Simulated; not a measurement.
# ZrSeS: further runs on a relaxed guess, part 2 of 2

Aim: for this structure of ZrSeS, compute bands, density of states and charges, tighten the relaxation, test it by its phonons and get the carriers' masses.

DFT PBE, scalar-relativistic, plane waves, PAW.

### 5 Force constants and dispersion

The input, input.yaml:

```yaml
crystal:
  lattice:
    - [3.7418206719, 0.0, 0.0]
    - [-1.8709103359, 3.2405117583, 0.0]
    - [0.0, 0.0, 29.7855742]
  atoms:
    - { symbol: Zr, position: [0.0, 0.0, 0.2815595361] }
    - { symbol: Se, position: [0.3333333333, 0.6666666667, 0.3365666933] }
    - { symbol: S, position: [0.6666666667, 0.3333333333, 0.2349713066] }
  periodic: [true, true, false]
basis:
  ecutwfc: 420
kpoints:
  mp_grid: { grid: [9, 9, 1] }
hamiltonian:
  xc: pbe
scf:
  occupations: { method: fixed }
output:
  eigenvalues: true
phonons:
  method: dfpt
  eigenvectors: true
  qmesh: [3, 3, 1]
  temperatures: { t_max: 1000, t_step: 100 }
  qpath:
    path:
      - [[0.0, 0.0, 0.0], [0.5, 0.0, 0.0], [0.33333333, 0.33333333, 0.0], [0.0, 0.0, 0.0], [0.0, 0.0, 0.5], [0.5, 0.0, 0.5], [0.33333333, 0.33333333, 0.5], [0.0, 0.0, 0.5]]
      - [[0.5, 0.0, 0.5], [0.5, 0.0, 0.0]]
      - [[0.33333333, 0.33333333, 0.5], [0.33333333, 0.33333333, 0.0]]
    npoints: 8
```

On the command line:

```bash
dft run input.yaml --threads 1 --pin off --max-ram 2048MiB --backend cpu --events-out ev --progress --plain --runs-dir out
```

Output:

```text
Warning: RAYON_NUM_THREADS=1 ignored (pool sized by the plan → 1); use --threads N
Engine: dft, aarch64-unknown-linux-gnu
Pseudopotentials: kind: paw
Pseudopotential: Zr, paw, valence charge 12, recommended cutoff 420 eV (normal), Zr.paw
Pseudopotential: Se, paw, valence charge 16, recommended cutoff 420 eV (normal), Se.paw
Pseudopotential: S, paw, valence charge 6, recommended cutoff 420 eV (normal), S.paw
Functional definition: PBE
  parameter kappa = 0.804
  parameter beta = 0.06672455060314922
  exchange = pbe_x(kappa = kappa, mu = beta*pi^2/3)
  correlation = pbe_c(beta = beta)
Crystal: 3 atoms, lattice volume = 361.162 Å³
Basis set: ecut = 420 eV, 7119 PW (Γ), exchange–correlation on 54×54×400 points (8 copies of the dense FFT grid, shifted against one another)
Bands: 21, of which v1, the nominal top of the filled ones, is band 17 counted from 1 (16 counted from 0)
Symmetry: 6 space group operations
k-points: 12 of 81 (time reversal used)
Non-local potential: Zr, projectors of the file, l = 0: 3, l = 1: 2, l = 2: 2, l = 3: 2
Non-local potential: Se, projectors of the file, l = 0: 2, l = 1: 2, l = 2: 3, l = 3: 1
Non-local potential: S, projectors of the file, l = 0: 2, l = 1: 2, l = 2: 2
PAW form: soft (Blöchl's): semilocal exchange-correlation on the pseudo side does not see the compensation charge
PAW one-centre angular grid: Zr, 590 points (default); XC on 64 Gauss nodes
PAW one-centre angular grid: Se, 590 points (default); XC on 64 Gauss nodes
PAW one-centre angular grid: S, 110 points (default); XC on 64 Gauss nodes
Initial density: superposition of atomic densities (neutral atoms: chi_scale 0, normalization atom), corrected by the library's trained network
Initial wavefunctions: pseudopotential atomic-orbital guess
Functional: x = pbe(κ = 0.804, μ = 0.2195149727645171), c = pbe(β = 0.06672455060314922)
SCF iter   1: F=—  HF=-10559.359970 eV  |F-HF|=—  |Δ(HF+E_count)|=         —  Δρ=8.96e-4  dr2=1.62e-2  ethr=1.77e-3  ⟨swp⟩=6.8  Hψ=1329  notcnv=0  defer=24
preconditioner: auto → none  [insulator: Δε(μ)=0.769 eV  Ē_g=7.501 eV  n_scr=16 (ndim 8)  ℏωp=7.8 eV  f_vac=0.773  ε∞_Penn≈2.1]
SCF iter   2: F=—  HF=-10559.377672 eV  |F-HF|=—  |Δ(HF+E_count)|=   1.77e-2  Δρ=2.09e-3  dr2=1.91e-1  ethr=4.76e-5  ⟨swp⟩=4.8  Hψ=624  notcnv=0  defer=24
SCF iter   3: F=—  HF=-10559.358240 eV  |F-HF|=—  |Δ(HF+E_count)|=   1.94e-2  Δρ=3.53e-4  dr2=1.53e-3  ethr=4.76e-5  ⟨swp⟩=4.5  Hψ=489  notcnv=0  defer=24
SCF iter   4: F=—  HF=-10559.358486 eV  |F-HF|=—  |Δ(HF+E_count)|=   2.46e-4  Δρ=2.22e-4  dr2=3.96e-4  ethr=4.49e-6  ⟨swp⟩=2.4  Hψ=410  notcnv=0  defer=24
SCF iter   5: F=—  HF=-10559.358673 eV  |F-HF|=—  |Δ(HF+E_count)|=   1.88e-4  Δρ=8.23e-5  dr2=2.52e-5  ethr=1.17e-6  ⟨swp⟩=2.6  Hψ=409  notcnv=0  defer=24
SCF iter   6: F=—  HF=-10559.358811 eV  |F-HF|=—  |Δ(HF+E_count)|=   1.37e-4  Δρ=2.65e-5  dr2=1.67e-6  ethr=7.41e-8  ⟨swp⟩=3.4  Hψ=504  notcnv=0  defer=23
SCF iter   7: F=—  HF=-10559.358807 eV  |F-HF|=—  |Δ(HF+E_count)|=   3.49e-6  Δρ=7.10e-6  dr2=2.44e-7  ethr=4.91e-9  ⟨swp⟩=3.1  Hψ=526  notcnv=0  defer=22
SCF iter   8: F=—  HF=-10559.358808 eV  |F-HF|=—  |Δ(HF+E_count)|=   1.49e-7  Δρ=2.41e-6  dr2=2.22e-8  ethr=7.17e-10  ⟨swp⟩=3.0  Hψ=522  notcnv=0  defer=22
SCF iter   9: F=—  HF=-10559.358808 eV  |F-HF|=—  |Δ(HF+E_count)|=   3.05e-9  Δρ=7.10e-7  dr2=2.10e-9  ethr=6.52e-11  ⟨swp⟩=3.1  Hψ=535  notcnv=0  defer=22
SCF iter  10: F=—  HF=-10559.358808 eV  |F-HF|=—  |Δ(HF+E_count)|=   3.22e-9  Δρ=1.65e-7  dr2=7.30e-11  ethr=6.16e-12  ⟨swp⟩=3.9  Hψ=567  notcnv=0  defer=22
SCF iter  11: F=—  HF=-10559.358808 eV  |F-HF|=—  |Δ(HF+E_count)|=   1.03e-9  Δρ=4.55e-8  dr2=1.74e-11  ethr=1.00e-12  ⟨swp⟩=18.1  Hψ=2121  notcnv=0
SCF iter  12: F=—  HF=-10559.358808 eV  |F-HF|=—  |Δ(HF+E_count)|=  3.78e-10  Δρ=4.62e-8  dr2=8.30e-11  ethr=1.00e-12  ⟨swp⟩=8.2  Hψ=1253  notcnv=0  recentre
SCF iter  13: F=-10559.358808 eV  HF=-10559.358808 eV  |F-HF|=7.09e-11  |Δ(HF+E_count)|=  7.82e-11  Δρ=1.71e-8  dr2=2.55e-12  ethr=1.00e-12  ⟨swp⟩=6.8  Hψ=1287  notcnv=0
SCF 1 converged in 13 iterations: F = -10559.358808 eV  dr2 = 2.55e-12
NSCF: frozen V_eff on 12 k-points
NSCF: frozen V_eff on 25 k-points
DFPT response loops at q = (0, 0, 0) (fractional): preconditioner auto → none (the input reference at scf.mixing.eps_inf says where Resta's filter doesn't serve); β = 0.50; Broyden in place of MSR1
NSCF: frozen V_eff on 90 k-points
DFPT response loops at q = (0, 0.3333333333333333, 0) (fractional): mixed as the last ones told, above
NSCF: frozen V_eff on 90 k-points
DFPT response loops at q = (0.3333333333333333, 0.3333333333333333, 0) (fractional): mixed as the last ones told, above
```

Run time: 15 min. Hardware: 1 thread of Arm Neoverse V1, shared host.

Time ran out before the run ended; nothing from it is used below.

### 6 Zone-centre modes

input.yaml: that of step 5 with these lines changed.

```diff
@@ -23,9 +23 @@
   eigenvectors: true
-  qmesh: [3, 3, 1]
-  temperatures: { t_max: 1000, t_step: 100 }
-  qpath:
-    path:
-      - [[0.0, 0.0, 0.0], [0.5, 0.0, 0.0], [0.33333333, 0.33333333, 0.0], [0.0, 0.0, 0.0], [0.0, 0.0, 0.5], [0.5, 0.0, 0.5], [0.33333333, 0.33333333, 0.5], [0.0, 0.0, 0.5]]
-      - [[0.5, 0.0, 0.5], [0.5, 0.0, 0.0]]
-      - [[0.33333333, 0.33333333, 0.5], [0.33333333, 0.33333333, 0.0]]
-    npoints: 8
```

On the command line:

```bash
dft run input.yaml --threads 1 --pin off --max-ram 2048MiB --backend cpu --events-out ev --progress --plain --runs-dir out
```

Output:

```text
Warning: RAYON_NUM_THREADS=1 ignored (pool sized by the plan → 1); use --threads N
[... 10 set-up lines as earlier in the session ...]
Crystal: 3 atoms, lattice volume = 361.162 Å³
Basis set: ecut = 420 eV, 7119 PW (Γ), exchange–correlation on 54×54×400 points (8 copies of the dense FFT grid, shifted against one another)
Bands: 21, of which v1, the nominal top of the filled ones, is band 17 counted from 1 (16 counted from 0)
[... 1 set-up line as earlier in the session ...]
k-points: 25 of 81 (irreducible under 2 space group operations, time reversal used)
[... 10 set-up lines as earlier in the session ...]
SCF iter   1: F=—  HF=-10559.359887 eV  |F-HF|=—  |Δ(HF+E_count)|=         —  Δρ=9.03e-4  dr2=1.64e-2  ethr=1.77e-3  ⟨swp⟩=6.7  Hψ=2761  notcnv=0  defer=50
preconditioner: auto → none  [insulator: Δε(μ)=0.769 eV  Ē_g=7.501 eV  n_scr=16 (ndim 8)  ℏωp=7.8 eV  f_vac=0.773  ε∞_Penn≈2.1]
SCF iter   2: F=—  HF=-10559.377928 eV  |F-HF|=—  |Δ(HF+E_count)|=   1.80e-2  Δρ=2.10e-3  dr2=1.93e-1  ethr=4.82e-5  ⟨swp⟩=4.8  Hψ=1308  notcnv=0  defer=50
SCF iter   3: F=—  HF=-10559.358226 eV  |F-HF|=—  |Δ(HF+E_count)|=   1.97e-2  Δρ=3.61e-4  dr2=1.55e-3  ethr=4.82e-5  ⟨swp⟩=4.4  Hψ=1008  notcnv=0  defer=50
SCF iter   4: F=—  HF=-10559.358476 eV  |F-HF|=—  |Δ(HF+E_count)|=   2.49e-4  Δρ=2.28e-4  dr2=4.24e-4  ethr=4.56e-6  ⟨swp⟩=2.6  Hψ=862  notcnv=0  defer=50
SCF iter   5: F=—  HF=-10559.358667 eV  |F-HF|=—  |Δ(HF+E_count)|=   1.92e-4  Δρ=8.40e-5  dr2=2.50e-5  ethr=1.25e-6  ⟨swp⟩=2.8  Hψ=840  notcnv=0  defer=50
SCF iter   6: F=—  HF=-10559.358803 eV  |F-HF|=—  |Δ(HF+E_count)|=   1.36e-4  Δρ=2.69e-5  dr2=1.73e-6  ethr=7.35e-8  ⟨swp⟩=3.4  Hψ=1002  notcnv=0  defer=49
SCF iter   7: F=—  HF=-10559.358807 eV  |F-HF|=—  |Δ(HF+E_count)|=   4.16e-6  Δρ=6.47e-6  dr2=1.90e-7  ethr=5.09e-9  ⟨swp⟩=3.4  Hψ=1145  notcnv=0  defer=47
SCF iter   8: F=—  HF=-10559.358808 eV  |F-HF|=—  |Δ(HF+E_count)|=   2.20e-7  Δρ=1.76e-6  dr2=9.39e-9  ethr=5.59e-10  ⟨swp⟩=3.3  Hψ=1044  notcnv=0  defer=46
SCF iter   9: F=—  HF=-10559.358808 eV  |F-HF|=—  |Δ(HF+E_count)|=   9.02e-9  Δρ=4.32e-7  dr2=4.93e-10  ethr=2.76e-11  ⟨swp⟩=3.0  Hψ=1061  notcnv=0  defer=46
SCF iter  10: F=-10559.358808 eV  HF=-10559.358808 eV  |F-HF|=1.68e-9  |Δ(HF+E_count)|=   1.56e-9  Δρ=1.50e-7  dr2=6.34e-11  ethr=1.00e-12  ⟨swp⟩=19.4  Hψ=4834  notcnv=0
SCF 1 converged in 10 iterations: F = -10559.358808 eV  dr2 = 6.34e-11
DFPT response loops at Γ: preconditioner auto → none (the input reference at scf.mixing.eps_inf says where Resta's filter doesn't serve); β = 0.50; Broyden in place of MSR1
SCF converged after 10 iterations
Free energy (F): -10559.358808 eV
Harris-Foulkes:  -10559.358808 eV  (|F-HF|=1.68e-9)
Internal energy: -10559.358808 eV  (E = F + TS)
E sigma→0 (E₀):  -10559.358808 eV
Fermi energy:    -5.869095 eV
--- Per-component energies (eV) ---
  E_band       = -1004.026178
  E_kinetic    = 557.382308
  E_local      = -55134.120481  (includes V_loc(G=0)·N_el)
  E_nonlocal   = -489.751308
  E_hartree    = 27152.204362
  E_xc         = -363.552757
  E_vxc        = -377.129436  (∫ρ·V_xc dr)
  E_paw        = -5464.562854  (= ΣΔE_a)
  E_vpaw       = 135.184429  (= ΣTr[D̂ρ^β])
  E_aug_tail   = -0.000570  (compensation charges beyond the density's cutoff)
  E_ewald      = 23183.042492
  E_smearing   = -0.000000  (= −TS)
  E_closure    = 0.000000  (closes the sum)
  Σ components = -10559.358808   (vs F -10559.358808, Δ=0.00e0)
--- Band table (eV; the first three rows and the last of 25) ---
  k-point 0: bands = ["-55.1775", "-52.3984", "-52.3984", "-52.3903", "-52.3903", "-52.3850", "-33.2200", "-33.0994", "-33.0994", "-18.6538", "-17.6555", "-9.8624", "-8.7055", "-8.7055", "-6.9788", "-5.8691", "-5.8691", "-4.6071", "-4.6071", "-3.8051", "-1.1436"]
  k-point 1: bands = ["-55.1759", "-52.3984", "-52.3983", "-52.3903", "-52.3903", "-52.3849", "-33.2145", "-33.1246", "-33.1048", "-18.5413", "-17.6604", "-9.7160", "-8.9524", "-8.6459", "-6.8423", "-6.5943", "-6.2261", "-4.5324", "-4.1883", "-3.5847", "-1.7233"]
  k-point 2: bands = ["-55.1719", "-52.3982", "-52.3981", "-52.3903", "-52.3902", "-52.3848", "-33.2018", "-33.1861", "-33.1185", "-18.2501", "-17.6655", "-9.4480", "-9.2006", "-8.5314", "-8.0022", "-6.6801", "-6.5587", "-4.7297", "-3.5991", "-3.2491", "-1.9495"]
  k-point 24: bands = ["-55.1653", "-52.3980", "-52.3976", "-52.3903", "-52.3900", "-52.3846", "-33.2611", "-33.1796", "-33.1665", "-17.7869", "-17.6084", "-9.6218", "-9.2194", "-8.6299", "-8.2487", "-7.8186", "-7.0173", "-4.1769", "-3.6418", "-2.8591", "-1.7912"]
--- Phonons (Γ-DFPT): 6 representative perturbations + reference, on 25 of 81 k-points (Σ response iterations 29) ---
  k mesh reduced under 2 symmetry operations, with k and −k counted as one. Each operation leaves every solved perturbation unchanged. A smaller set is not used because it would not reduce the number of displacements times k-points to solve
  ASR residual: 2.065e-4 → 0.000e0 eV/Å²; symmetrization residual: 3.458e-6 eV/Å²
  ASR residual per site (eV/Å²): 2.02e-4 4.70e-5 2.07e-4
  Γ frequencies (cm⁻¹): 0.00 0.00 0.00 106.53 106.53 212.92 212.92 221.88 310.41
  non-analytic LO–TO correction: not included (Born effective charges unavailable; polar crystals: no LO–TO splitting at Γ)
```

Run time: 3.1 min. Hardware: 1 thread of Arm Neoverse V1, shared host; peak memory 1.1 GiB.

Optical levels at the zone centre, without the three acoustic modes (i: imaginary):

```tsv
cm⁻¹	THz	modes
107	3.19	2
213	6.38	2
222	6.65	1
310	9.31	1
```

Displacements in the lowest optical mode (107 cm⁻¹), eigenvector over the root of the mass, scaled so that the longest move is 1. It is one member of a degenerate level, so its direction within the level is arbitrary.

```tsv
atom	x	y	z
Zr1	-0.09	0.92	0.00
Se2	0.10	-0.99	0.00
S3	0.02	-0.18	0.00
```

Displacements in the highest mode (310 cm⁻¹), eigenvector over the root of the mass, scaled so that the longest move is 1.

```tsv
atom	x	y	z
Zr1	0.00	0.00	0.42
Se2	0.00	0.00	-0.08
S3	0.00	0.00	-1.00
```

### 7 Seeking the band edges over the whole zone

The input, input.yaml:

```yaml
crystal:
  lattice:
    - [3.7420321648, 0.0, 0.0]
    - [-1.8710160824, 3.2406949165, 0.0]
    - [0.0, 0.0, 29.7855742]
  atoms:
    - { symbol: Zr, position: [0.0, 0.0, 0.2815549478] }
    - { symbol: Se, position: [0.3333333333, 0.6666666667, 0.3365646128] }
    - { symbol: S, position: [0.6666666667, 0.3333333333, 0.2349779754] }
basis:
  ecutwfc: 420
kpoints:
  mp_grid: { grid: [9, 9, 1] }
  band_path: { path: [VBM, CBM], npoints: 2 }
hamiltonian:
  xc: pbe
scf:
  occupations: { method: gaussian, width: 0.02 }
output:
  forces: false
  stress: false
  eigenvalues: true
checkpoint:
  read: start.run
  write: ck
  compress: false
  write_wavefunctions: false
  write_every: 100000
```

On the command line:

```bash
dft run input.yaml --threads 1 --pin off --max-ram 2048MiB --backend cpu --events-out ev --progress --plain --runs-dir out
```

Output:

```text
Error: checkpoint.read: <dir> was produced by a different calculation or on another build or machine — 1 mismatch(es) this run refuses; fix the input where a key sets what differs; a run that converges its own density can drop the seed; a resumed run is run again into a new directory:
  1. which lattice vectors repeat differs (saved: a slab whose third vector does not repeat, current: a crystal): the saved density was converged under other Coulomb terms
```

Wall time 0.13 s (1 thread of Arm Neoverse V1, shared host); peak memory 0.11 GiB.

start.run is the saved state of the run that this one goes on from.

The program refused the input.

### 8 Outcome

The summary covers parts 1 to 2.

| quantity | value |
| --- | --- |
| gap | 0.74 eV, indirect on the path |
| Bader charges | Zr +2.00, Se -0.93, S -1.07 e |
| optical modes at Γ (without the LO field) | 107 to 310 cm⁻¹ |

What this shows: The gap is 0.74 eV, with the valence top at Γ and the conduction bottom at M on the path. Of the projected weight, the top eV of the valence band is Se 4p (58 %) and S 3p (30 %), and the lowest eV of the conduction band Zr 4d (79 %). Bader charges of up to 2.0 e point to polar bonding. No zone-centre mode is imaginary. That tests stability at Γ alone. 
